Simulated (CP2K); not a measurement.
# C6H10O (cyclohexanone): AM1

What is the vertical singlet–triplet gap of C6H10O (cyclohexanone) at AM1? 

The results are computed with CP2K 2026.2.

5 further runs of the same task are left out: 3 that didn't finish, 2 set aside as unsound or not needed.

**1. The system as given**

C6H10O has 17 atoms, charge 0, and is taken as a singlet. SMILES: `O=C1CCCCC1`. Geometry: relaxed at PBE0-D4/def2-TZVP. This is one conformer, not always the lowest.

Some bond lengths: O1–C2 1.206 Å, C2–C3 1.510 Å, C3–C4 1.529 Å, C4–C5 1.521 Å, C5–C6 1.521 Å, C2–C7 1.510 Å, C6–C7 1.529 Å, C3–H8 1.091 Å, C3–H9 1.098 Å, C4–H10 1.093 Å, C4–H11 1.096 Å, C5–H12 1.094 Å, C5–H13 1.097 Å, C6–H14 1.093 Å, C6–H15 1.096 Å, C7–H16 1.091 Å. Some angles: O1–C2–C3 122.5°, O1–C2–C7 122.5°, C3–C2–C7 115.1°, C2–C3–C4 111.6°, C3–C4–C5 111.5°, C4–C5–C6 111.1°, C5–C6–C7 111.5°, C2–C7–C6 111.6°, C2–C3–H8 108.6°, C2–C3–H9 107.3°.

**2. The energy at AM1**

molecule.xyz reads:

```xyz
17

O     -0.707050    -1.990720     1.679970
C     -0.276090    -1.006960     1.130500
C      1.071500    -0.983390     0.450670
C      0.978940    -0.413050    -0.965140
C      0.278700     0.937220    -0.977400
C     -1.107560     0.839550    -0.358990
C     -1.047750     0.288870     1.066330
H      1.486080    -1.992120     0.464880
H      1.728570    -0.341250     1.052020
H      1.980680    -0.333630    -1.395730
H      0.422850    -1.114500    -1.597710
H      0.207870     1.314750    -2.001370
H      0.878510     1.664790    -0.416230
H     -1.599670     1.815780    -0.355610
H     -1.731180     0.178640    -0.971940
H     -2.039630     0.124490     1.489130
H     -0.524770     1.011520     1.706640
```

run.inp reads:

```
&GLOBAL
   PROJECT_NAME run
   RUN_TYPE ENERGY
   PRINT_LEVEL MEDIUM
&END

&FORCE_EVAL
   METHOD QUICKSTEP
   &DFT
      &QS
         METHOD AM1
         EPS_DEFAULT 1.0E-10
         &SE
            &COULOMB
               CUTOFF [angstrom] 50
               RC_RANGE [angstrom] 0
            &END
            &EXCHANGE
               CUTOFF [angstrom] 50
               RC_RANGE [angstrom] 0
            &END
         &END
      &END
      &POISSON
         PERIODIC NONE
         POISSON_SOLVER ANALYTIC
      &END
      &SCF
         SCF_GUESS ATOMIC
         EPS_SCF 1.0E-06
         MAX_SCF 80
         ADDED_MOS 2
         &DIAGONALIZATION
            ALGORITHM STANDARD
         &END
         &MIXING
            METHOD DIRECT_P_MIXING
            ALPHA 0.4
         &END
      &END
      &PRINT
         &MOMENTS
            PERIODIC F
            REFERENCE COM
            MAX_MOMENT 1
         &END
         &MO ON
            ENERGIES T
            OCCUPATION_NUMBERS T
            NDIGITS 6
            &EACH
               QS_SCF 0
            &END
            ADD_LAST NUMERIC
         &END
         &HIRSHFELD OFF
         &END
      &END
   &END
   &SUBSYS
      &CELL
         ABC 12 11.8 11.7
         PERIODIC NONE
      &END
      &TOPOLOGY
         COORD_FILE_NAME molecule.xyz
         COORD_FILE_FORMAT XYZ
         &CENTER_COORDINATES
         &END
      &END
   &END
&END
```

On the command line:

```console
$ OMP_NUM_THREADS=1 cp2k.psmp -i run.inp > run.out 2>&1
```

The program printed:

```text
CP2K| version string:                                       CP2K version 2026.2
[...]
 GLOBAL| Method name                                                        CP2K
[...]
 GLOBAL| Run type                                                         ENERGY
[...]
                             - Atoms:                                         17
[...]
                             - Spherical basis functions:                     38
[...]
 Number of electrons:                                                         40
[...]
     1 P_Mix/Diag. 0.40E+00    0.0     0.78507531       -32.8815180833 -3.29E+01
[...]
    16 DIIS/Diag.  0.17E-06    0.0     0.00000020       -45.0969641721 -3.94E-12
  *** SCF run converged in    16 steps ***
  Core-core repulsion energy [eV]:                           4049.71223148486297
  Core Hamiltonian energy [eV]:                             -1910.07094418216366
  Two-electron integral energy [eV]:                        -6733.58418030869962
  Electronic energy [eV]:                                   -5276.86303433651301
  Total energy [eV]:                                        -1227.15080285165027
  Atomic reference energy [eV]:                              1224.59778739851959
  Heat of formation [kcal/mol]:                               -58.87393963707152
[...]
 SE_DIPOLE| Moment [Debye]         -0.98077136      -2.27744997       1.33033782
 SE_DIPOLE| Derivative [a.u.]       0.00000000       0.00000000       0.00000000
 ENERGY| Total FORCE_EVAL ( QS ) energy [hartree]            -45.096964172073200
[...]
```

It took 0.26 s on 1 thread of Arm Neoverse V1, shared host.

**3. The triplet**

molecule.xyz is that of step 2.

qs.inp reads:

```
&GLOBAL
  PROJECT qs
  RUN_TYPE ENERGY
  PRINT_LEVEL MEDIUM
&END GLOBAL

&FORCE_EVAL
  METHOD QS
  &DFT
    MULTIPLICITY 3
    SPIN_POLARIZED T
    # Quickstep
    &QS
      METHOD AM1
      EPS_DEFAULT 1.0E-10
      &SE
        &COULOMB
          CUTOFF [angstrom] 50
          RC_RANGE [angstrom] 0
        &END COULOMB
        &EXCHANGE
          CUTOFF [angstrom] 50
          RC_RANGE [angstrom] 0
        &END EXCHANGE
      &END SE
    &END QS
    &POISSON
      PERIODIC NONE
      POISSON_SOLVER ANALYTIC
    &END POISSON
    &SCF
      SCF_GUESS ATOMIC
      EPS_SCF 1.0E-06
      MAX_SCF 80
      ADDED_MOS 2
      &DIAGONALIZATION
        ALGORITHM STANDARD
      &END DIAGONALIZATION
      &MIXING
        METHOD DIRECT_P_MIXING
        ALPHA 0.4
      &END MIXING
    &END SCF
    &PRINT
      &MOMENTS
        PERIODIC F
        REFERENCE COM
        MAX_MOMENT 1
      &END MOMENTS
      &MO ON
        ENERGIES T
        OCCUPATION_NUMBERS T
        NDIGITS 6
        &EACH
          QS_SCF 0
        &END EACH
        ADD_LAST NUMERIC
      &END MO
      &HIRSHFELD OFF
      &END HIRSHFELD
    &END PRINT
  &END DFT
  # structure
  &SUBSYS
    &CELL
      ABC 12 11.8 11.7
      PERIODIC NONE
    &END CELL
    &TOPOLOGY
      COORD_FILE_NAME molecule.xyz
      COORD_FILE_FORMAT XYZ
      &CENTER_COORDINATES
      &END CENTER_COORDINATES
    &END TOPOLOGY
  &END SUBSYS
&END FORCE_EVAL
```

On the command line:

```console
$ OMP_NUM_THREADS=1 cp2k.psmp -i qs.inp > qs.out 2>&1
```

The program printed:

```text
CP2K| version string:                                       CP2K version 2026.2
[...]
 GLOBAL| Method name                                                        CP2K
[...]
 GLOBAL| Run type                                                         ENERGY
[...]
                             - Atoms:                                         17
[...]
                             - Spherical basis functions:                     38
[...]
 Number of electrons:                                                         21
[...]
     1 P_Mix/Diag. 0.40E+00    0.0     0.39362014       -32.8815180833 -3.29E+01
[...]
    22 DIIS/Diag.  0.18E-06    0.0     0.00000050       -45.0007344026 -2.82E-11
  *** SCF run converged in    22 steps ***
  Core-core repulsion energy [eV]:                           4049.71223148486297
  Core Hamiltonian energy [eV]:                             -1895.42930928248165
  Two-electron integral energy [eV]:                        -6757.63035971698628
  Electronic energy [eV]:                                   -5274.24448914097502
  Total energy [eV]:                                        -1224.53225765611205
  Atomic reference energy [eV]:                              1224.59778739851959
  Heat of formation [kcal/mol]:                                 1.51115187892937
[...]
 SE_DIPOLE| Moment [Debye]         -0.62487502      -1.56575089       1.08457361
 SE_DIPOLE| Derivative [a.u.]       0.00000000       0.00000000       0.00000000
 ENERGY| Total FORCE_EVAL ( QS ) energy [hartree]            -45.000734402600912
[...]
```

It took 0.32 s on 1 thread of Arm Neoverse V1, shared host.

**4. Outcome**

At AM1:

| quantity | value |
| --- | --- |
| singlet: total energy | -45.09696 Eh |
| singlet: dipole moment | 2.81 D |
| singlet: HOMO energy | -10.28 eV |
| singlet: LUMO energy | 1.05 eV |
| singlet: HOMO–LUMO gap | 11.33 eV |
| singlet: heat of formation | -58.9 kcal/mol |
| triplet: total energy | -45.00073 Eh |
| triplet: dipole moment | 2.00 D |
| triplet: HOMO energy (highest over α and β) | -7.69 eV |
| triplet: LUMO energy (lowest over α and β) | -1.37 eV |
| triplet: heat of formation | 1.5 kcal/mol |
| vertical energy of the triplet above the singlet | 2.619 eV |

At this shape the triplet lies 2.62 eV (253 kJ/mol) above the singlet.
